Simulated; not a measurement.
Debugging the interaction energy of a dimer with the counterpoise correction of BrCl (unnamed code through its Python package).

The script, `dimer_brcl.py`:
```python
from dataclasses import dataclass
import logging
import sys

import dft as az

logging.basicConfig(stream=sys.stdout, format="%(levelname)s:%(name)s:%(message)s")
logger = logging.getLogger("dft_job")
logger.setLevel(logging.INFO)


@dataclass
class Settings:
    basis_set: str = "def2-SVP"
    xc: str = "r2scan"
    dispersion: str = "d4"
    cutoff_ev: int = 500


cfg = Settings()

FIRST = [
    ("Cl", (1.0785, 0.0, 0.0)),
    ("Br", (-1.0785, 0.0, 0.0)),
]
SECOND = [
    ("Cl", (-3.8519, 0.5848, 0.5955)),
    ("Br", (-2.8192, 0.3342, 2.4725)),
]

def energy(atoms, ghosts=()):
    molecule = az.Crystal.molecule()
    for symbol, xyz in atoms:
        molecule = molecule.atom(symbol, xyz)
    calc = (
        molecule.calculation()
        .basis(gaussian=cfg.basis_set)
        .functional(cfg.xc, dispersion=cfg.dispersion)
        .basis(cfg.cutoff_ev)
    )
    deck = calc.input()
    if ghosts:
        deck = deck.set(az.key.basis.gaussian.ghost_atoms, [{"symbol": s, "position_ang": list(xyz)} for s, xyz in ghosts])
    return az.Session.from_dict(deck).plan().execute().report["free_energy_ev"]


def main() -> None:
    both = energy(FIRST + SECOND)
    alone = energy(FIRST) + energy(SECOND)
    ghosted = energy(FIRST, SECOND) + energy(SECOND, FIRST)
    logger.info(f"dimer {both:.6f} eV")
    logger.info(f"interaction, uncorrected   {(both - alone):8.3f} eV")
    logger.info(f"interaction, counterpoise  {(both - ghosted):8.3f} eV")
    logger.info(f"basis-set superposition    {(alone - ghosted):8.3f} eV")


if __name__ == "__main__":
    main()
```

`python dimer_brcl.py` gives:
```text
Traceback (most recent call last):
  File "dimer_brcl.py", line 58, in <module>
    main()
    ~~~~^^
  File "dimer_brcl.py", line 48, in main
    both = energy(FIRST + SECOND)
  File "dimer_brcl.py", line 44, in energy
    return az.Session.from_dict(deck).plan().execute().report["free_energy_ev"]
           ~~~~~~~~~~~~~~~~~~~~^^^^^^
dft.RefusalError: invalid value for `basis.gaussian`: such a run doesn't read basis.ecutwfc; remove what it names
```

What is wrong, and how is it mended?

The fault: a plane-wave cutoff beside a Gaussian basis. The change:

```diff
--- before
+++ after
@@ -16,3 +16,2 @@
     dispersion: str = "d4"
-    cutoff_ev: int = 500
 
@@ -38,3 +37,2 @@
         .functional(cfg.xc, dispersion=cfg.dispersion)
-        .basis(cfg.cutoff_ev)
     )
```

The mended script runs so:

`python dimer_brcl.py` gives:
```text
INFO:dft_job:dimer -165109.315786 eV
INFO:dft_job:interaction, uncorrected      0.221 eV
INFO:dft_job:interaction, counterpoise     0.282 eV
INFO:dft_job:basis-set superposition       0.062 eV
```

Notes:
- Total energies depend on the basis set; only differences at equal settings carry meaning.
- The dimer is a generated trial pose of unrelaxed monomers, not a minimum, so the figure is no binding energy, and the basis set is small.
- Timing: 5.8 s on 1 thread of AMD EPYC 9R45 (Zen 5) (shared host), peak memory 0.22 GiB.
